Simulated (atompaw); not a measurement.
**Pseudopotential generation for radium: PAW (atompaw), PBE**

Aim: build the potential from the settings below, then test how well it stands in for the atom: scattering, ghost states and the plane-wave cutoff that it needs.

Method: atompaw 4.2.0.5, PBE, scalar-relativistic.

**1. The atom and the settings**

The settings as typed:

```
element                 : radium (Ra, Z = 88)
type                    : PAW
frozen core             : [Xe] 4f14 5d10
valence charge          : 10
reference configuration : 6s2 6p6 6d0 7s2 7p0
partial waves           : 6s (bound): rc 3.00 bohr; 7s (bound): rc 3.00 bohr; 6p (bound): rc 2.25 bohr; 7p (bound, empty): rc 3.00 bohr; 6d (bound, empty): rc 3.00 bohr; 6d channel at 0.4 Ry: rc 3.00 bohr
local potential         : ultrasoft scheme with l = 3 at 0 Ry, radius 2.55 bohr
core correction         : smooth core density matched at 1.95 bohr
augmentation charge     : besselshape compensation charge, radius 2.85 bohr; PAW radius 3.00 bohr; waves and projectors: custom rrkj gramschmidtortho
```

The outer shells as boxes (Hund's rule for the drawing; the calculation is spin-unpolarised):

```
[Xe] core
4f [↑↓][↑↓][↑↓][↑↓][↑↓][↑↓][↑↓]
5d [↑↓][↑↓][↑↓][↑↓][↑↓]
6s [↑↓]
6p [↑↓][↑↓][↑↓]
6d [  ][  ][  ][  ][  ]
7s [↑↓]
7p [  ][  ][  ]
```

The nodes and maxima of the atom's own shells, from an earlier all-electron run, set the scale for the radii.

All-electron outer shells of the reference configuration (PBE, scalar-relativistic, ld1.x):

```json
{"shell": "5p", "level (eV)": "-159.62", "outermost node (bohr)": "0.43", "outermost maximum (bohr)": "0.77"}
{"shell": "5d", "level (eV)": "-69.20", "outermost node (bohr)": "0.46", "outermost maximum (bohr)": "0.88"}
{"shell": "6s", "level (eV)": "-34.97", "outermost node (bohr)": "0.86", "outermost maximum (bohr)": "1.53"}
{"shell": "6p", "level (eV)": "-16.58", "outermost node (bohr)": "0.98", "outermost maximum (bohr)": "1.84"}
{"shell": "7s", "level (eV)": "-3.28", "outermost node (bohr)": "2.00", "outermost maximum (bohr)": "4.10"}
{"shell": "6d", "level (eV)": "-1.31", "outermost node (bohr)": "1.22", "outermost maximum (bohr)": "3.03"}
{"shell": "7p", "level (eV)": "-1.01", "outermost node (bohr)": "2.56", "outermost maximum (bohr)": "5.74"}
```

**2. Generating the potential**

Contents of Ra.input:

```
Ra 88
GGA-PBE scalarrelativistic loggrid 2001 logderivrange -5 5 251
7 7 6 4 0 0
7 1 0
6 2 0
0 0 0
c
c
c
c
c
v
v
c
c
c
c
v
v
c
c
c
v
c
2
3.00 2.85 2.55 1.95
n
n
y
0.4
n
custom rrkj gramschmidtortho besselshape
3 0 ultrasoft
3.00
3.00
2.25
3.00
3.00
3.00
PWSCFOUT
UPFDX 0.0125d0 UPFXMIN -7.d0 UPFZMESH 88.d0
END
```

On the command line:

```console
$ atompaw < Ra.input > Ra.log
```

What the program wrote to the file Ra (summary file):

```text
 Completed calculations for Ra (AE)

 Exchange-correlation type: GGA, Perdew-Burke-Ernzerhof

 Radial integration grid is logarithmic 
 r0 =   7.8597703E-05 h =   6.9165979E-03   n =      2001 rmax =   8.0000000E+01

 Scalar relativistic calculation

 AEatom converged in  36 iterations
   nz     =  88.00
   delta  =       1.232015575031E-14

 All Electron Orbital energies:         
  n  l      occupancy      energy
  1  0      2.0000000E+00 -7.6618025E+03
  2  0      2.0000000E+00 -1.4080452E+03
  3  0      2.0000000E+00 -3.4927086E+02
  4  0      2.0000000E+00 -8.5692218E+01
  5  0      2.0000000E+00 -1.7819985E+01
  6  0      2.0000000E+00 -2.5699437E+00
  7  0      2.0000000E+00 -2.4119786E-01
  2  1      6.0000000E+00 -1.1857712E+03
  3  1      6.0000000E+00 -2.8685946E+02
  4  1      6.0000000E+00 -6.5281964E+01
  5  1      6.0000000E+00 -1.1731814E+01
  6  1      6.0000000E+00 -1.2185622E+00
  7  1      0.0000000E+00 -7.4135745E-02
  3  2      1.0000000E+01 -2.2914827E+02
  4  2      1.0000000E+01 -4.3533717E+01
  5  2      1.0000000E+01 -5.0862537E+00
  6  2      0.0000000E+00 -9.6418988E-02
  4  3      1.4000000E+01 -2.0028530E+01

 Total energy
   Total                    :   -49948.62500688528235

 ---
 Completed calculations for Ra (SC)

 Exchange-correlation type: GGA, Perdew-Burke-Ernzerhof

 Radial integration grid is logarithmic 
 r0 =   7.8597703E-05 h =   6.9165979E-03   n =      2001 rmax =   8.0000000E+01

 Scalar relativistic calculation

 SCatom converged in   4 iterations
   nz     =  88.00
   delta  =       2.976693095902E-14

 Valence Electron Orbital energies:         
  n  l      occupancy      energy
   6  0      2.0000000E+00 -2.5699437E+00
   7  0      2.0000000E+00 -2.4119787E-01
   6  1      6.0000000E+00 -1.2185622E+00
   7  1      0.0000000E+00 -7.4135746E-02
   6  2      0.0000000E+00 -9.6418989E-02

 Total energy
   Total                    :   -49948.62500685080886
   Valence                  :     -910.78251822402956

 PAW parameters: 
       lmax =            2
         rc =    3.0148020275862750     
        irc =         1527
   rc_shape =    2.8525116860106885     
    rc_vloc =    2.5536689001863677     
    rc_core =    1.9634264563487569     
   Vloc: Non norm-conserving form with l= 3;e=   0.0000E+00
   Projector type: RRKJ pseudization + Gram-Schmidt ortho.
   Bessel compensation charge shape zeroed at   2.8525E+00

 Number of basis functions     6
 No.   n  nodes  l      Energy         Cp coeff         Occ
  1    6    5    0   -0.2569944E+01  0.1000000E+01  0.2000000E+01
  2    7    6    0   -0.2411979E+00 -0.1102525E-01  0.2000000E+01
  3    6    4    1   -0.1218562E+01  0.1000000E+01  0.6000000E+01
  4    7    5    1   -0.7413575E-01 -0.2462548E-01  0.0000000E+00
  5    6    3    2   -0.9641899E-01  0.1000000E+01  0.0000000E+00
  6  999    4    2    0.4000000E+00  0.5950503E-02  0.0000000E+00

 Eigenvalues of overlap operator (in the basis of projectors):
    1        1.07147937E-01
    2        1.20818466E-01
    3        3.52403791E-01
    4        9.40378455E+00
    5        1.26479104E+01
    6        4.65823577E+01

 Orbital leakage outside PAW augmentation regions
   orb  is_core?  %out_of_sphere
   1 0    T           0.00
   2 0    T           0.00
   3 0    T           0.00
   4 0    T           0.00
   5 0    T           0.00
   6 0    F           1.91
   7 0    F          88.57
   2 1    T           0.00
   3 1    T          -0.00
   4 1    T           0.00
   5 1    T           0.00
   6 1    F          10.57
   7 1    F          96.77
   3 2    T           0.00
   4 2    T           0.00
   5 2    T           0.01
   6 2    F          71.37
   4 3    T           0.00

 Summary of PAW energies
   Total valence energy     :   -910.78252056966937
   Smooth energy            :    -12.83441824332181
   One center               :   -897.94810232634757
   Smooth kinetic           :     16.22052025347379
   Vloc energy              :    -23.20369605706110
   Smooth exch-corr         :    -14.37562461624350
   One-center xc            :   -858.14888532040823
```

Wall time 13 s (1 thread of Intel Xeon Platinum 8375C at 2.90GHz, shared host).

All-electron and pseudo partial waves u(r) = r·R(r), from the program's wave files:

```
r (bohr)    6d AE   6d PS    7p AE    7p PS
   0.115  -0.0758  0.0002  -0.0499   0.0054
   0.231   0.0978  0.0019   0.0508   0.0212
   0.346   0.1048  0.0061   0.0515   0.0460
   0.462  -0.0147  0.0142  -0.0338   0.0783
   0.577  -0.1310  0.0268  -0.0950   0.1151
   0.692  -0.1953  0.0444  -0.1038   0.1538
   0.808  -0.2046  0.0673  -0.0714   0.1919
   0.923  -0.1726  0.0948  -0.0185   0.2261
   1.038  -0.1151  0.1266   0.0387   0.2544
   1.154  -0.0444  0.1621   0.0908   0.2751
   1.269   0.0296  0.1996   0.1317   0.2867
   1.385   0.1025  0.2384   0.1604   0.2889
   1.500   0.1700  0.2767   0.1766   0.2819
   1.615   0.2310  0.3136   0.1819   0.2666
   1.731   0.2851  0.3483   0.1775   0.2439
   1.846   0.3314  0.3795   0.1654   0.2158
   1.962   0.3709  0.4071   0.1469   0.1833
   2.077   0.4035  0.4304   0.1239   0.1488
   2.192   0.4300  0.4495   0.0974   0.1132
   2.308   0.4514  0.4648   0.0684   0.0774
   2.423   0.4679  0.4766   0.0382   0.0426
   2.538   0.4803  0.4853   0.0073   0.0090
   2.654   0.4893  0.4917  -0.0241  -0.0236
   2.769   0.4953  0.4961  -0.0548  -0.0547
   2.885   0.4987  0.4989  -0.0851  -0.0851
   3.000   0.5001  0.5001  -0.1142  -0.1142
```

**3. Logarithmic derivatives**

Taken from the files of the generation run. The phase is arctan(r·u′/u) with u = r·R, unwrapped, with energies in Ry. A pole is an energy at which the radial function vanishes at the test radius. The pseudo phase is shifted by a multiple of π to meet the all-electron one at the reference energy. Levels narrower than the energy grid can be missing from the poles. Where the grid stepped over a known ghost or core level, its pole and its step of π were put in at the level's energy. The last column is the largest difference on the grid between −1 and +1 Ry.

| channel | radius (bohr) | reference (Ry) | poles AE | poles PS | window around the reference with phases within 0.05 rad (Ry) | largest difference near zero (rad) |
| --- | --- | --- | --- | --- | --- | --- |
| s | 3.02 | -0.24 | -2.42, 3.40 | -4.74, -2.42, 3.44 | above -4.7 | 0.005 |
| p | 3.02 | -0.07 | -0.77 | -0.77, -0.57 | -0.6 to 1.8 | 3.142 |
| d | 3.02 | -0.10 | 1.43 | 1.43, 4.66 | below 3.0 | 0.000 |

Phases (rad) along the scan:

| E (Ry) | p AE | p PS | d AE | d PS |
| --- | --- | --- | --- | --- |
| -5.00 | 1.405 | 4.547 | 1.426 | 1.416 |
| -4.52 | 1.393 | 4.535 | 1.409 | 1.407 |
| -4.04 | 1.379 | 4.520 | 1.398 | 1.397 |
| -3.56 | 1.359 | 4.501 | 1.385 | 1.384 |
| -3.08 | 1.330 | 4.472 | 1.368 | 1.368 |
| -2.60 | 1.283 | 4.425 | 1.347 | 1.346 |
| -2.12 | 1.182 | 4.324 | 1.317 | 1.316 |
| -1.64 | 0.728 | 3.869 | 1.271 | 1.271 |
| -1.16 | -1.285 | 1.857 | 1.191 | 1.191 |
| -0.68 | -1.599 | 1.542 | 1.010 | 1.010 |
| -0.20 | -1.706 | -1.706 | 0.337 | 0.337 |
| 0.28 | -1.789 | -1.789 | -1.016 | -1.016 |
| 0.76 | -1.894 | -1.893 | -1.400 | -1.400 |
| 1.24 | -2.089 | -2.083 | -1.536 | -1.536 |
| 1.72 | -2.647 | -2.610 | -1.615 | -1.616 |
| 2.20 | -3.817 | -3.753 | -1.678 | -1.684 |
| 2.68 | -4.320 | -4.288 | -1.747 | -1.767 |
| 3.16 | -4.496 | -4.475 | -1.846 | -1.938 |
| 3.64 | -4.584 | -4.566 | -2.047 | -3.028 |
| 4.12 | -4.638 | -4.621 | -2.712 | -4.483 |
| 4.60 | -4.676 | -4.660 | -3.968 | -4.697 |

**4. Plane-wave convergence, by spherical Bessel functions**

This step uses the generator's waves and projectors in a separate script. Basis: spherical Bessel functions vanishing at 20 bohr, q² up to the cutoff; potential fixed at the reference.

All-electron valence levels (Ry): 6s -2.5699, 7s -0.2412, 6p -1.2186, 7p -0.0741, 6d -0.0964. The lowest levels of each channel (Ry) by cutoff; the last column sums, over occupied levels, occupation times the distance from the level at 400 Ry. A positive value at high cutoff is not a bound level.

```
cutoff (Ry)     s #1     s #2     s #3     p #1     p #2     p #3     d #1    f #1  Σ f·Δε (mRy)
          8  -2.5705  -1.3635  -0.2199  -1.2095  -0.0706   0.0544  -0.0953  0.0829          98.3
         10  -2.9706  -2.5694  -0.2404  -1.2156  -0.0729   0.0532  -0.0962  0.0827          20.4
         12  -3.7996  -2.5699  -0.2411  -1.2177  -0.0737   0.0528  -0.0964  0.0826           5.9
         15  -4.2691  -2.5699  -0.2411  -1.2184  -0.0740   0.0527  -0.0964  0.0824           1.6
         18  -4.6058  -2.5699  -0.2412  -1.2185  -0.0740   0.0526  -0.0964  0.0823           0.7
         21  -4.6869  -2.5699  -0.2412  -1.2185  -0.2831  -0.0740  -0.0964  0.0822           0.5
         25  -4.7155  -2.5699  -0.2412  -1.2185  -0.5161  -0.0740  -0.0964  0.0821           0.5
        400  -4.7324  -2.5699  -0.2412  -1.2186  -0.5720  -0.0740  -0.0964  0.0821           0.0
```

The sum stays within 10 mRy from 12 Ry and within 1 mRy from 18 Ry. The sum leaves out empty levels, which can need more. Ghost test: ghost states, bound below the all-electron valence or empty levels of the same l: s at -64.4 eV, p at -7.8 eV.

**5. What came out**

| quantity | value |
| --- | --- |
| cutoffs for 10 and 1 mRy, occupied levels | 12 Ry and 18 Ry |
| bound ghosts | s at -64.39 eV, p at -7.78 eV |
| largest phase difference near zero energy, channels read | 3.142 rad |
| lowest eigenvalue of the overlap (Bessel basis) | 0.089 (s) |
| share of valence orbitals outside the PAW sphere | 6s 2 %, 7s 89 %, 6p 11 %, 7p 97 %, 6d 71 % |
| UPF file | written |

What this shows: It has a bound ghost (s, p), a state that the atom doesn't have, and that rules the file out. It counts as soft on the atom at that tolerance, with 12 Ry needed at the looser tolerance. Near zero energy the largest phase difference among the channels read is 3.14 rad, in the p channel. A step near π is an extra or missing state, not a misfit of shape. All of this concerns the isolated atom, not yet a solid.
